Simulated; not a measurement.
**MoRu2: what a guessed cell relaxes into**

Where does this trial cell of MoRu2 go when cell and atoms are let free?

Program: an electronic-structure code. Level of theory: DFT PBE, scalar-relativistic, plane waves, PAW. These are calculated values, not measurements.

## (1) The structure to begin with

Symmetry: P-6m2, No. 187, hexagonal system. Conventional cell: a = 2.796 Å, b = 2.796 Å, c = 13.210 Å, α = 90.00°, β = 90.00°, γ = 120.00°. Around Mo (site symmetry 3m) lie 6 Ru at 2.73 Å and 6 Mo at 2.80 Å. Ru (site symmetry -6m2) is surrounded by 12 Ru at 2.73 to 2.80 Å. Around Ru (site symmetry 3m) lie 3 Mo at 2.73 Å and 9 Ru at 2.73 to 2.80 Å. Ru (site symmetry -6m2) has 6 Mo at 2.73 Å and 6 Ru at 2.80 Å as nearest neighbours.

Structure file:

```
CELL_PARAMETERS angstrom
2.79642 0.00000 0.00000
-1.39821 2.42177 0.00000
0.00000 0.00000 13.21012
ATOMIC_POSITIONS crystal
Mo 0.33333 0.66667 0.66667
Mo 0.33333 0.66667 0.33333
Ru 0.33333 0.66667 0.00000
Ru 0.66667 0.33333 0.83333
Ru 0.66667 0.33333 0.16667
Ru 0.66667 0.33333 0.50000
```

The start is an ordering of an alloy on its end members' structure types: elements ordered on the sites of the Er type, Ru/Mo on Er (P-6m2, No. 187).

## (2) Probe: one point on a coarse mesh

input.yaml reads:

```yaml
crystal:
  lattice:
    - [2.79641809, 0.0, 0.0]
    - [-1.39820905, 2.42176911, 0.0]
    - [0.0, 0.0, 13.21012202]
  atoms:
    - { symbol: Mo, position: [0.33333333, 0.66666667, 0.66666667] }
    - { symbol: Mo, position: [0.33333333, 0.66666667, 0.33333333] }
    - { symbol: Ru, position: [0.33333333, 0.66666667, 0.0] }
    - { symbol: Ru, position: [0.66666667, 0.33333333, 0.83333333] }
    - { symbol: Ru, position: [0.66666667, 0.33333333, 0.16666667] }
    - { symbol: Ru, position: [0.66666667, 0.33333333, 0.5] }
basis:
  ecutwfc: 420
kpoints:
  mp_grid: { grid: [6, 6, 2] }
hamiltonian:
  xc: pbe
scf:
  occupations: { method: gaussian, width: 0.1 }
  lower_state_search: "off"
output:
  forces: true
  stress: true
  eigenvalues: true
```

Started as:

```sh
> dft run input.yaml --threads 1 --pin off --max-ram 2560MiB --backend cpu --events-out ev --progress --plain --runs-dir out
```

The log of the run (excerpt; [...] marks lines left out):

```text
Warning: RAYON_NUM_THREADS=1 ignored (pool sized by the plan → 1); use --threads N
[...]
Pseudopotentials: kind: paw
Pseudopotential: Mo, paw, valence charge 14, recommended cutoff 420 eV (normal), Mo.paw
Pseudopotential: Ru, paw, valence charge 16, recommended cutoff 420 eV (normal), Ru.paw
Functional definition: PBE
[...]
Crystal: 6 atoms, lattice volume = 89.463 Å³
Basis set: ecut = 420 eV, 1773 PW (Γ), exchange–correlation on 40×40×180 points (8 copies of the dense FFT grid, shifted against one another)
Bands: 56, of which v1, the nominal top of the filled ones, is band 46 counted from 1 (45 counted from 0)
Symmetry: 12 space group operations
Space group: P-6m2 (ITA 187), of the structure as read, at distance tolerance 4.5e-5 Å
[...]
SCF converged after 7 iterations
Free energy (F): -33426.311054 eV
[...]
E sigma→0 (E₀):  -33426.296253 eV
Entropy (-TS):   -0.029602 eV (-4.934 meV/atom)
Fermi energy:    21.180114 eV
[...]
--- Forces (eV/Å), atoms counted from 1 ---
  atom   1  Mo    -0.00000000    -0.00000000     0.44225485
  atom   2  Mo     0.00000000    -0.00000000    -0.44225485
  atom   3  Ru    -0.00000000    -0.00000000     0.00000000
  atom   4  Ru    -0.00000000     0.00000000     0.20588576
  atom   5  Ru    -0.00000000     0.00000000    -0.20588576
  atom   6  Ru     0.00000000    -0.00000000     0.00000000
[...]
--- Stress (GPa, compression-positive) ---
       -9.673514       0.000000       0.000000
        0.000000      -9.673514       0.000000
        0.000000       0.000000      -5.035894
  P = ⅓ Tr σ = -8.1276 GPa (-81.276 kbar)
--- Band table (eV; the first three rows and the last of 14) ---
[...]
```

Run time: 11 s. Hardware: 1 thread of Intel Xeon at 2.50GHz (Skylake/Cascade Lake), shared host; peak memory 0.36 GiB.

Read-out: pressure -8.1 GPa, largest force 0.44 eV/Å, gap on this mesh none (metal). A cheap, loose relaxation comes first.

[end of part 1 of 3]
